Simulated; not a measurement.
# CS2: one candidate of a structure search

The task: take a trial cell of CS2 to zero force and stress.

Computed with an electronic-structure code (DFT PBE+D3(BJ), scalar-relativistic, plane waves, PAW, unless a step's input says otherwise).

## 1. The starting structure

Symmetry: F-43m, No. 216, cubic system. The conventional cell has a = 6.442 Å, b = 6.442 Å, c = 6.442 Å, α = 90.00°, β = 90.00°, γ = 90.00°. C (site symmetry -43m) has 4 S at 2.79 Å as nearest neighbours. Around S (site symmetry -43m) lie 4 C at 2.79 Å and 4 S at 2.79 Å. S (site symmetry -43m) has 4 S at 2.79 Å as nearest neighbours.

As a file:

```cif
data_structure
_symmetry_space_group_name_H-M 'P 1'
_symmetry_Int_Tables_number 1
_cell_length_a 4.5549
_cell_length_b 4.5549
_cell_length_c 4.5549
_cell_angle_alpha 60.000
_cell_angle_beta 60.000
_cell_angle_gamma 60.000
_cell_volume 66.82
loop_
_atom_site_label
_atom_site_type_symbol
_atom_site_fract_x
_atom_site_fract_y
_atom_site_fract_z
_atom_site_occupancy
C1 C 0.75000 0.75000 0.75000 1
S1 S 0.00000 0.00000 0.00000 1
S2 S 0.25000 0.25000 0.25000 1
```

Recipe of the guess: random cell by space group and Wyckoff sites (F-43m, No. 216). The dimensions are guesses.

## 2. A first look at the guess

Contents of input.yaml:

```yaml
crystal:
  lattice:
    - [0.0, 3.22078393, 3.22078393]
    - [3.22078393, 0.0, 3.22078393]
    - [3.22078393, 3.22078393, 0.0]
  atoms:
    - { symbol: C, position: [0.75, 0.75, 0.75] }
    - { symbol: S, position: [0.0, 0.0, 0.0] }
    - { symbol: S, position: [0.25, 0.25, 0.25] }
basis:
  ecutwfc: 420
kpoints:
  mp_grid: { grid: [6, 6, 6] }
hamiltonian:
  xc: pbe
  dispersion: d3bj
scf:
  occupations: { method: gaussian, width: 0.1 }
  lower_state_search: "off"
output:
  forces: true
  stress: true
  eigenvalues: true
```

On the command line:

```
$ dft run input.yaml --threads 1 --pin off --max-ram 2560MiB --backend cpu --events-out ev --progress --plain --runs-dir out
```

The log of the run, cut to the lines that bear on the results:

```text
[...]
SCF converged after 6 iterations
Free energy (F): -2047.292729 eV
[...]
E sigma→0 (E₀):  -2047.285796 eV
Entropy (-TS):   -0.013865 eV (-4.622 meV/atom)
Fermi energy:    2.944596 eV
[...]
--- Forces (eV/Å), atoms counted from 1 ---
  atom   1  C     -0.00000000     0.00000000     0.00000000
  atom   2  S      0.00000000     0.00000000    -0.00000000
  atom   3  S      0.00000000    -0.00000000     0.00000000
[...]
--- Stress (GPa, compression-positive) ---
      -14.464837       0.000000      -0.000000
        0.000000     -14.464837       0.000000
       -0.000000       0.000000     -14.464837
  P = ⅓ Tr σ = -14.4648 GPa (-144.648 kbar)
--- Band table (eV; the first three rows and the last of 16) ---
  k-point 0: bands = ["-11.1486", "-7.1599", "-4.8749", "0.0916", "0.0916", "0.0916", "1.2399", "1.2399", "1.2399", "4.3174", "4.3174", "4.3174"]
[...]
```

Wall time 1.3 s (1 thread of Arm Neoverse V1, shared host); peak memory 0.29 GiB.

Read-out: pressure -14.5 GPa, largest force 0.00 eV/Å, gap on this mesh none (metal). A cheap, loose relaxation comes first.

## 3. Spin check on a coarse mesh

input.yaml: that of step 2 with these lines changed.

```diff
@@ -6,3 +6,3 @@
   atoms:
-    - { symbol: C, position: [0.75, 0.75, 0.75] }
+    - { symbol: C, position: [0.75, 0.75, 0.75], spin: 1.0 }
     - { symbol: S, position: [0.0, 0.0, 0.0] }
@@ -23 +23,4 @@
   eigenvalues: true
+  populations: true
+magnetization:
+  spin_polarized: true
```

On the command line:

```
$ dft run input.yaml --threads 1 --pin off --max-ram 2560MiB --backend cpu --events-out ev --progress --plain --runs-dir out
```

The log of the run, cut to the lines that bear on the results:

```text
[...]
SCF converged after 20 iterations
Magnetization: 0.4585 μB (8.2292 up, 7.7708 down)
Absolute magnetization: 0.6264 μB (∫|ρ↑−ρ↓|, with the PAW one-centre terms)
Spin contamination: 0.0443 ħ² per cell (⟨S²⟩ above its minimum at these occupations)
Per-site moments (μB) at R_I (Å): [(0.4473853960298686, 1.1505782901857808), (-0.0750793548667197, 1.1505782901857808), (0.018000279658502764, 1.150578290185781)]
Free energy (F): -2047.295935 eV
[...]
E sigma→0 (E₀):  -2047.287729 eV
Entropy (-TS):   -0.016411 eV (-5.470 meV/atom)
Fermi energy:    2.946358 eV
[...]
--- Forces (eV/Å), atoms counted from 1 ---
  atom   1  C     -0.00000000     0.00000000     0.00000000
  atom   2  S      0.00000000     0.00000000    -0.00000000
  atom   3  S      0.00000000    -0.00000000    -0.00000000
[...]
--- Stress (GPa, compression-positive) ---
      -14.116720      -0.000000      -0.000000
       -0.000000     -14.116720       0.000000
       -0.000000       0.000000     -14.116720
  P = ⅓ Tr σ = -14.1167 GPa (-141.167 kbar)
--- Band table (eV; the first three rows and the last of 32) ---
  k-point 0 ↑: bands = ["-11.1523", "-7.1591", "-5.1586", "0.1102", "0.1102", "0.1102", "1.1244", "1.1244", "1.1244", "4.1442", "4.1442", "4.1442", "10.5947"]
[...]
--- Löwdin populations: 3 sites ---
  site symbol       q [e]    m [muB]
     0      C      4.1726     0.5381
     1      S      5.7539    -0.1019
     2      S      5.9972     0.0197
  spilling = 0.004774 (of n_electrons = 16.000000)
```

Run time: 7.6 s. Hardware: 1 thread of Arm Neoverse V1, shared host; peak memory 0.31 GiB.

Site by site:

```tsv
atom	moment in the atom's sphere (μB)	Löwdin electrons
C1	0.45	4.17
S2	-0.08	5.75
S3	0.02	6.00
```

The same cell is solved with trial moments on C. The largest site moment that stays is 0.45 μB and the cell's total 0.46 μB. 

## 4. Coarse relaxation

input.yaml: that of step 3 with these lines changed.

```diff
@@ -6,3 +6,3 @@
   atoms:
-    - { symbol: C, position: [0.75, 0.75, 0.75], spin: 1.0 }
+    - { symbol: C, position: [0.75, 0.75, 0.75] }
     - { symbol: S, position: [0.0, 0.0, 0.0] }
@@ -23,4 +23,6 @@
   eigenvalues: true
-  populations: true
-magnetization:
-  spin_polarized: true
+relax:
+  adjacent_minimum: "off"
+  f_tol: 0.04
+  max_steps: 70
+  cell: { stress_tol: 0.4 }
```

On the command line:

```
$ dft run input.yaml --threads 1 --pin off --max-ram 2560MiB --backend cpu --events-out ev --progress --plain --runs-dir out
```

The log of the run:

```text
Warning: RAYON_NUM_THREADS=1 ignored (pool sized by the plan → 1); use --threads N
Engine: dft, aarch64-unknown-linux-gnu
Pseudopotentials: kind: paw
Pseudopotential: C, paw, valence charge 4, recommended cutoff 420 eV (normal), C.paw
Pseudopotential: S, paw, valence charge 6, recommended cutoff 420 eV (normal), S.paw
Functional definition: PBE
  parameter kappa = 0.804
  parameter beta = 0.06672455060314922
  exchange = pbe_x(kappa = kappa, mu = beta*pi^2/3)
  correlation = pbe_c(beta = beta)
Crystal: 3 atoms, lattice volume = 66.821 Å³
Basis set: ecut = 420 eV, 1291 PW (Γ), exchange–correlation on 64×64×64 points (8 copies of the dense FFT grid, shifted against one another)
Bands: 12, of which v1, the nominal top of the filled ones, is band 8 counted from 1 (7 counted from 0)
Symmetry: 24 space group operations
Space group: F-43m (ITA 216), of the structure as read, at distance tolerance 4.1e-5 Å
k-points: 16 of 216 (time reversal used)
Non-local potential: C, projectors of the file, l = 0: 2, l = 1: 2, l = 2: 1
Non-local potential: S, projectors of the file, l = 0: 2, l = 1: 2, l = 2: 2
PAW form: soft (Blöchl's): semilocal exchange-correlation on the pseudo side does not see the compensation charge
PAW one-centre angular grid: C, 110 points (default); XC on 64 Gauss nodes
PAW one-centre angular grid: S, 110 points (default); XC on 64 Gauss nodes
Initial density: superposition of atomic densities (neutral atoms: chi_scale 0, normalization atom), corrected by the library's trained network
Initial wavefunctions: pseudopotential atomic-orbital guess
Functional: x = pbe(κ = 0.804, μ = 0.2195149727645171), c = pbe(β = 0.06672455060314922)
SCF iter   1: F=—  HF=-2047.303139 eV  |F-HF|=—  |Δ(HF+E_count)|=         —  Δρ=7.58e-3  dr2=9.61e-2  ethr=1.77e-3  ⟨swp⟩=5.9  Hψ=1138  notcnv=0
preconditioner: auto → LDOS  [metal: Δε(μ)=0.053 eV  Ē_g=6.805 eV  σ=0.100 eV  W_gap=0.28  n_scr=14 (ndim 8)  ℏωp=18.2 eV  f_vac=0.038  D(μ)=2.95/eV (n_scr^D=26)  β→1.0]
SCF iter   2: F=—  HF=-2047.292902 eV  |F-HF|=—  |Δ(HF+E_count)|=   1.02e-2  Δρ=1.21e-3  dr2=2.40e-3  ethr=6.01e-4  ⟨swp⟩=1.0  Hψ=320  notcnv=0
SCF iter   3: F=—  HF=-2047.292721 eV  |F-HF|=—  |Δ(HF+E_count)|=   1.82e-4  Δρ=1.99e-4  dr2=3.58e-5  ethr=1.50e-5  ⟨swp⟩=1.2  Hψ=208  notcnv=0
SCF iter   4: F=—  HF=-2047.292728 eV  |F-HF|=—  |Δ(HF+E_count)|=   7.40e-6  Δρ=5.59e-5  dr2=4.12e-6  ethr=2.24e-7  ⟨swp⟩=2.6  Hψ=326  notcnv=0
SCF iter   5: F=—  HF=-2047.292729 eV  |F-HF|=—  |Δ(HF+E_count)|=   7.00e-7  Δρ=1.84e-5  dr2=2.34e-7  ethr=2.58e-8  ⟨swp⟩=2.0  Hψ=299  notcnv=0
SCF iter   6: F=-2047.292729 eV  HF=-2047.292729 eV  |F-HF|=7.15e-9  |Δ(HF+E_count)|=   1.47e-7  Δρ=4.12e-6  dr2=1.09e-8  ethr=6.25e-10  ⟨swp⟩=4.4  Hψ=683  notcnv=0
SCF 1 converged in 6 iterations: F = -2047.292729 eV  dr2 = 1.09e-8
relax step   1: F+E_penalty+E_count = -2047.29272886 eV  Δ(F+E_penalty+E_count) = +0.000e0 eV  max|allowed force component| = 3.485e-16 eV/Å  Δτ_max = 0.0000 Å  P = -14.465 GPa  Ω = 66.821 Å³  (6 SCF iters, dr2 threshold 1.00e-7 eV, accepted)
Crystal: 3 atoms, lattice volume = 57.517 Å³
Basis set: ecut = 420 eV, 1139 PW (Γ), exchange–correlation on 64×64×64 points (8 copies of the dense FFT grid, shifted against one another)
Initial density: handed on by an earlier stage of this run
Initial wavefunctions: those handed on with the density
iter 1 solved again at ethr=1.75e-3 eV; its pass at ethr=3.10e-3 eV (dr2=2.80e-1 eV) is discarded
SCF iter   1: F=—  HF=-2048.146219 eV  |F-HF|=—  |Δ(HF+E_count)|=         —  Δρ=1.53e-2  dr2=2.81e-1  ethr=1.75e-3  ⟨swp⟩=1.0  Hψ=1386  notcnv=0
preconditioner: auto → LDOS  [insulator: Δε(μ)=0.118 eV  Ē_g=7.395 eV  σ=0.100 eV  W_gap=0.57  n_scr=14 (ndim 8)  ℏωp=19.6 eV  f_vac=0.017  D(μ)=1.63/eV (n_scr^D=14)  ε∞_Penn≈8.0  β→1.0]
SCF iter   2: F=—  HF=-2048.118073 eV  |F-HF|=—  |Δ(HF+E_count)|=   2.81e-2  Δρ=5.73e-3  dr2=3.81e-2  ethr=1.75e-3  ⟨swp⟩=2.0  Hψ=248  notcnv=0
SCF iter   3: F=—  HF=-2048.113692 eV  |F-HF|=—  |Δ(HF+E_count)|=   4.38e-3  Δρ=6.53e-4  dr2=3.48e-4  ethr=2.38e-4  ⟨swp⟩=1.0  Hψ=248  notcnv=0
SCF iter   4: F=—  HF=-2048.113720 eV  |F-HF|=—  |Δ(HF+E_count)|=   2.85e-5  Δρ=1.33e-4  dr2=1.43e-5  ethr=2.18e-6  ⟨swp⟩=2.6  Hψ=303  notcnv=0
SCF iter   5: F=—  HF=-2048.113743 eV  |F-HF|=—  |Δ(HF+E_count)|=   2.29e-5  Δρ=1.20e-5  dr2=7.89e-8  ethr=1.87e-9  ⟨swp⟩=4.2  Hψ=1087  notcnv=0
SCF iter   6: F=-2048.113743 eV  HF=-2048.113743 eV  |F-HF|=3.82e-10  |Δ(HF+E_count)|=   8.20e-8  Δρ=1.47e-6  dr2=9.83e-10  ethr=4.93e-10  ⟨swp⟩=2.6  Hψ=686  notcnv=0
SCF 2 converged in 6 iterations: F = -2048.113743 eV  dr2 = 9.83e-10
relax step   2: F+E_penalty+E_count = -2048.11374340 eV  Δ(F+E_penalty+E_count) = -8.210e-1 eV  max|allowed force component| = 3.716e-16 eV/Å  Δτ_max = 0.0000 Å  P = -13.266 GPa  Ω = 57.517 Å³  energy of the carried Pulay correction = +3.869e-3 eV  (6 SCF iters, dr2 threshold 3.00e-7 eV, accepted)
Crystal: 3 atoms, lattice volume = 49.120 Å³
Basis set: ecut = 420 eV, 941 PW (Γ), exchange–correlation on 64×64×64 points (8 copies of the dense FFT grid, shifted against one another)
iter 1 solved again at ethr=1.76e-3 eV; its pass at ethr=3.10e-3 eV (dr2=2.82e-1 eV) is discarded
SCF iter   1: F=—  HF=-2048.739227 eV  |F-HF|=—  |Δ(HF+E_count)|=         —  Δρ=1.74e-2  dr2=2.82e-1  ethr=1.76e-3  ⟨swp⟩=1.0  Hψ=1397  notcnv=0
preconditioner: auto → Kerker (q_TF=auto, 2.263 Å⁻¹)  [metal: Δε(μ)=0.016 eV  Ē_g=8.209 eV  σ=0.100 eV  W_gap=0.09  n_scr=14 (ndim 8)  ℏωp=21.2 eV  f_vac=0.005  D(μ)=2.49/eV (n_scr^D=14)]
SCF iter   2: F=—  HF=-2048.713918 eV  |F-HF|=—  |Δ(HF+E_count)|=   2.53e-2  Δρ=9.75e-3  dr2=9.15e-2  ethr=1.76e-3  ⟨swp⟩=1.0  Hψ=192  notcnv=0
SCF iter   3: F=—  HF=-2048.701454 eV  |F-HF|=—  |Δ(HF+E_count)|=   1.25e-2  Δρ=8.44e-4  dr2=3.75e-4  ethr=5.72e-4  ⟨swp⟩=1.7  Hψ=205  notcnv=0
SCF iter   4: F=—  HF=-2048.701601 eV  |F-HF|=—  |Δ(HF+E_count)|=   1.48e-4  Δρ=1.89e-4  dr2=3.48e-5  ethr=2.34e-6  ⟨swp⟩=2.2  Hψ=319  notcnv=0
SCF iter   5: F=—  HF=-2048.701627 eV  |F-HF|=—  |Δ(HF+E_count)|=   2.56e-5  Δρ=7.21e-5  dr2=5.30e-6  ethr=2.17e-7  ⟨swp⟩=2.3  Hψ=273  notcnv=0
SCF iter   6: F=-2048.701635 eV  HF=-2048.701635 eV  |F-HF|=1.40e-7  |Δ(HF+E_count)|=   8.32e-6  Δρ=1.07e-5  dr2=7.46e-8  ethr=1.87e-9  ⟨swp⟩=4.0  Hψ=1027  notcnv=0
WARN: dispersion: an atom stands within reach of a switch of its C6 between two reference coordination numbers of its element: through that C6 alone, e_disp changes by 0.025 eV or more while the distances to its neighbours run over a stretch of 0.05 Å that contains this geometry (sites counted from 0 in the run's list of atoms or, in a supercell that it derives, in that cell's: here a list of 3) — site 0 (C): coordination number 1.372 (about 1.08 to 1.67 with every neighbour 0.05 Å farther or nearer), switch near 1.493 between the references 0.987 (weight 0.73) and 1.998 (weight 0.27), e_disp changing by some 0.04 eV. This is how the published method behaves, and the energy and the forces stay consistent. Where you compare this geometry's total energy with another's, compare their components.e_disp too, and, where the geometries are yours to choose, keep both on one side of the switch, which a site's coordination number tells: a relaxation that ends in reach of it can search the other side under relax.adjacent_minimum: search, except where no move that the cell, the constraints and the symmetry allow carries the atom there
SCF 3 converged in 6 iterations: F = -2048.701635 eV  dr2 = 7.46e-8
relax step   3: F+E_penalty+E_count = -2048.70163547 eV  Δ(F+E_penalty+E_count) = -5.879e-1 eV  max|allowed force component| = 2.159e-16 eV/Å  Δτ_max = 0.0000 Å  P = -6.930 GPa  Ω = 49.120 Å³  energy of the carried Pulay correction = +7.898e-3 eV  (6 SCF iters, dr2 threshold 3.00e-7 eV, accepted)
Crystal: 3 atoms, lattice volume = 42.388 Å³
Basis set: ecut = 420 eV, 869 PW (Γ), exchange–correlation on 64×64×64 points (8 copies of the dense FFT grid, shifted against one another)
iter 1 solved again at ethr=1.36e-3 eV; its pass at ethr=3.10e-3 eV (dr2=2.18e-1 eV) is discarded
SCF iter   1: F=—  HF=-2048.902205 eV  |F-HF|=—  |Δ(HF+E_count)|=         —  Δρ=1.74e-2  dr2=2.18e-1  ethr=1.36e-3  ⟨swp⟩=1.0  Hψ=1417  notcnv=0
preconditioner: auto → Kerker (q_TF=auto, 2.319 Å⁻¹)  [metal: Δε(μ)=0.052 eV  Ē_g=9.103 eV  σ=0.100 eV  W_gap=0.29  n_scr=14 (ndim 8)  ℏωp=22.8 eV  f_vac=0.000  D(μ)=2.67/eV (n_scr^D=26)]
SCF iter   2: F=—  HF=-2048.880191 eV  |F-HF|=—  |Δ(HF+E_count)|=   2.20e-2  Δρ=1.00e-2  dr2=7.47e-2  ethr=1.36e-3  ⟨swp⟩=1.0  Hψ=192  notcnv=0
SCF iter   3: F=—  HF=-2048.868057 eV  |F-HF|=—  |Δ(HF+E_count)|=   1.21e-2  Δρ=1.05e-3  dr2=5.68e-4  ethr=4.67e-4  ⟨swp⟩=2.0  Hψ=234  notcnv=0
SCF iter   4: F=—  HF=-2048.868128 eV  |F-HF|=—  |Δ(HF+E_count)|=   7.10e-5  Δρ=2.69e-4  dr2=5.54e-5  ethr=3.55e-6  ⟨swp⟩=2.6  Hψ=316  notcnv=0
SCF iter   5: F=—  HF=-2048.868143 eV  |F-HF|=—  |Δ(HF+E_count)|=   1.53e-5  Δρ=8.40e-5  dr2=5.71e-6  ethr=3.46e-7  ⟨swp⟩=1.9  Hψ=233  notcnv=0
SCF iter   6: F=-2048.868150 eV  HF=-2048.868150 eV  |F-HF|=5.81e-8  |Δ(HF+E_count)|=   6.43e-6  Δρ=1.26e-5  dr2=9.99e-8  ethr=1.87e-9  ⟨swp⟩=3.8  Hψ=956  notcnv=0
SCF 4 converged in 6 iterations: F = -2048.868150 eV  dr2 = 9.99e-8
relax step   4: F+E_penalty+E_count = -2048.86814987 eV  Δ(F+E_penalty+E_count) = -1.665e-1 eV  max|allowed force component| = 4.102e-16 eV/Å  Δτ_max = 0.0000 Å  P = +0.400 GPa  Ω = 42.388 Å³  energy of the carried Pulay correction = +1.157e-2 eV  (6 SCF iters, dr2 threshold 3.00e-7 eV, accepted)
Basis set: ecut = 420 eV, 869 PW (Γ), exchange–correlation on 54×54×54 points (8 copies of the dense FFT grid, shifted against one another)
Initial wavefunctions: pseudopotential atomic-orbital guess (no wavefunctions were taken with the density)
iter 1 solved again at ethr=7.87e-7 eV; its pass at ethr=3.10e-3 eV (dr2=1.26e-4 eV) is discarded
SCF iter   1: F=—  HF=-2048.865252 eV  |F-HF|=—  |Δ(HF+E_count)|=         —  Δρ=3.05e-4  dr2=8.69e-6  ethr=7.87e-7  ⟨swp⟩=2.8  Hψ=1752  notcnv=0
preconditioner: auto → none  [insulator: Δε(μ)=0.110 eV  Ē_g=9.151 eV  σ=0.100 eV  W_gap=0.51  n_scr=14 (ndim 8)  ℏωp=22.8 eV  f_vac=0.000  D(μ)=1.91/eV (n_scr^D=14)  ε∞_Penn≈7.2]
SCF iter   2: F=—  HF=-2048.865255 eV  |F-HF|=—  |Δ(HF+E_count)|=   2.56e-6  Δρ=1.50e-4  dr2=1.51e-6  ethr=5.43e-8  ⟨swp⟩=2.1  Hψ=285  notcnv=0
SCF iter   3: F=—  HF=-2048.865259 eV  |F-HF|=—  |Δ(HF+E_count)|=   3.99e-6  Δρ=1.41e-5  dr2=1.75e-8  ethr=9.45e-9  ⟨swp⟩=2.0  Hψ=291  notcnv=0
iter 4 did not close the SCF: its close was put off for the readings that it lacked (scf_convergence_deferred on its scf_iter line)
SCF iter   4: F=-2048.865259 eV  HF=-2048.865259 eV  |F-HF|=9.73e-11  |Δ(HF+E_count)|=   6.17e-8  Δρ=8.34e-7  dr2=1.15e-10  ethr=1.09e-10  ⟨swp⟩=2.0  Hψ=315  notcnv=0
iter 5 did not close the SCF: its close was put off for the readings that it lacked (scf_convergence_deferred on its scf_iter line)
SCF iter   5: F=-2048.865259 eV  HF=-2048.865259 eV  |F-HF|=2.73e-12  |Δ(HF+E_count)|=  1.51e-10  Δρ=6.84e-8  dr2=1.07e-12  ethr=1.00e-12  ⟨swp⟩=2.1  Hψ=298  notcnv=0
SCF iter   6: F=-2048.865259 eV  HF=-2048.865259 eV  |F-HF|=4.55e-13  |Δ(HF+E_count)|=  3.18e-12  Δρ=9.04e-9  dr2=4.90e-14  ethr=1.00e-12  ⟨swp⟩=1.7  Hψ=470  notcnv=0
SCF 5 converged in 6 iterations: F = -2048.865259 eV  dr2 = 4.90e-14
relax step   5: F+E_penalty+E_count = -2048.86525911 eV  Δ(F+E_penalty+E_count) = +2.891e-3 eV  max|allowed force component| = 4.194e-16 eV/Å  Δτ_max = 0.0000 Å  P = +0.309 GPa  Ω = 42.388 Å³  stress off target by 3.09e-1 GPa  SCF on the basis re-selected at this cell (its energy is not comparable with the rows above)  (6 SCF iters)
basis re-selected at this cell: Δ(F+E_penalty+E_count) = +2.891e-3 eV, ΔP = -0.091 GPa vs the last step (what re-selecting the basis moved, of the pressure what is left beyond the Pulay correction that the steps carried, after the strain that the cell walked since its last selection, with what the two solves' SCF thresholds leave and, on support functions, any second-order correction that the steps lacked; it is no measure of the basis error at this ecutwfc). The dense FFT grid was sized anew with the basis: this SCF ran on 27×27×27 points, the steps before it on 32×32×32, so part of this shift can come from that change (see relax.cell in the input reference). This SCF's stress stands 3.09e-1 GPa from its target on what of the cell is left free (relax.cell.stress_tol is 4.00e-1 GPa) and its largest allowed force component is 4.19e-16 eV/Å (relax.f_tol is 4.00e-2 eV/Å): within both
SCF converged after 6 iterations
Free energy (F): -2048.865259 eV
Harris-Foulkes:  -2048.865259 eV  (|F-HF|=4.55e-13)
Internal energy: -2048.855685 eV  (E = F + TS)
E sigma→0 (E₀):  -2048.860472 eV
Entropy (-TS):   -0.009574 eV (-3.191 meV/atom)
Fermi energy:    8.606087 eV
--- Per-component energies (eV) ---
  E_band       = 23.868435
  E_kinetic    = 286.843747
  E_local      = -230.427894  (includes V_loc(G=0)·N_el)
  E_nonlocal   = 88.225693
  E_hartree    = 61.281511
  E_xc         = -238.353336
  E_vxc        = -229.380063  (∫ρ·V_xc dr)
  E_paw        = -1297.447255  (= ΣΔE_a)
  E_vpaw       = -13.956072  (= ΣTr[D̂ρ^β])
  E_aug_tail   = 0.000003  (compensation charges beyond the density's cutoff)
  E_ewald      = -718.067871
  E_disp       = -0.910284  (pairwise vdW)
  E_smearing   = -0.009574  (= −TS)
  E_closure    = -0.000000  (closes the sum)
  Σ components = -2048.865259   (vs F -2048.865259, Δ=0.00e0)
--- Forces (eV/Å), atoms counted from 1 ---
  atom   1  C     -0.00000000     0.00000000     0.00000000
  atom   2  S     -0.00000000     0.00000000    -0.00000000
  atom   3  S      0.00000000    -0.00000000    -0.00000000
  max |Σ_I F_I| component: 7.40e-17 eV/Å
--- Stress (GPa, compression-positive) ---
        0.309134      -0.000000      -0.000000
       -0.000000       0.309134      -0.000000
       -0.000000      -0.000000       0.309134
  P = ⅓ Tr σ = 0.3091 GPa (3.091 kbar)
--- Band table (eV; the first three rows and the last of 16) ---
  k-point 0: bands = ["-9.2673", "-0.5069", "1.8159", "3.7972", "3.7972", "3.7972", "5.2221", "5.2221", "5.2221", "10.4923", "10.4923", "10.4923"]
  k-point 1: bands = ["-8.9676", "-1.4754", "0.8547", "3.3194", "3.3194", "4.0645", "5.7564", "5.7564", "7.2747", "10.2772", "10.2772", "10.3845"]
  k-point 2: bands = ["-8.1489", "-3.4660", "-0.0398", "2.7907", "2.7907", "5.1099", "6.1314", "6.1314", "9.0993", "10.6907", "10.6907", "11.1781"]
  k-point 15: bands = ["-6.1228", "-5.4544", "-2.0517", "0.7519", "2.9858", "6.3255", "6.3693", "9.8151", "10.1338", "10.6487", "11.1181", "11.6334"]
--- Relaxed structure (4 steps of the walk, 4 accepted, 1 SCFs on fresh bases) ---
  F+E_penalty+E_count = -2048.86525911 eV   max|allowed force component| = 4.194e-16 eV/Å   (the final SCF, on the basis selected at the relaxed cell)
  cell:  # Å, volume = 42.3881 Å³
    - [-2.0381488131582336e-34, 2.7673951744005634, 2.7673951744005634]
    - [2.7673951744005634, -5.604909236185148e-33, 2.7673951744005634]
    - [2.7673951744005634, 2.7673951744005634, 3.770575304342736e-33]
  atoms:
    - { symbol: C, position: [0.7499999999999999, 0.7499999999999999, 0.7499999999999999] }
    - { symbol: S, position: [-4.73392370442733e-34, 1.0580734735860384e-33, 5.149180169727965e-35] }
    - { symbol: S, position: [0.24999999999999997, 0.24999999999999997, 0.24999999999999997] }
```

It took 8.2 s on 1 thread of Arm Neoverse V1, shared host; peak memory 0.31 GiB.

Step by step:

```
step  E - E(step 1) (eV/cell)  largest force component (eV/Å)  pressure (GPa)  volume (Å³)
   1                   0.0000                          0.0000          -14.46        66.82
   2                  -0.8210                          0.0000          -13.27        57.52
   3                  -1.4089                          0.0000           -6.93        49.12
   4                  -1.5754                          0.0000            0.40        42.39
   5                  -1.5725                          0.0000            0.31        42.39
```

Step 1 is the start. Step 5 repeats the geometry before it on a plane-wave basis chosen anew for that cell, so its energy need not be comparable with the rows above.

Lengths and angles in the start's conventional setting:

|  | before | after | change |
| --- | --- | --- | --- |
| a (Å) | 6.442 | 5.535 | -14.1 % |
| b (Å) | 6.442 | 5.535 | -14.1 % |
| c (Å) | 6.442 | 5.535 | -14.1 % |
| volume (Å³/atom) | 22.27 | 14.13 | -36.6 % |
| shortest distance (Å) | 2.789 | 2.397 | -14.1 % |
| space group (0.01 Å) | F-43m | F-43m | same |

The run keeps the 24 symmetry operations of the start, so it could not have lowered the symmetry.

[end of part 1 of 2]
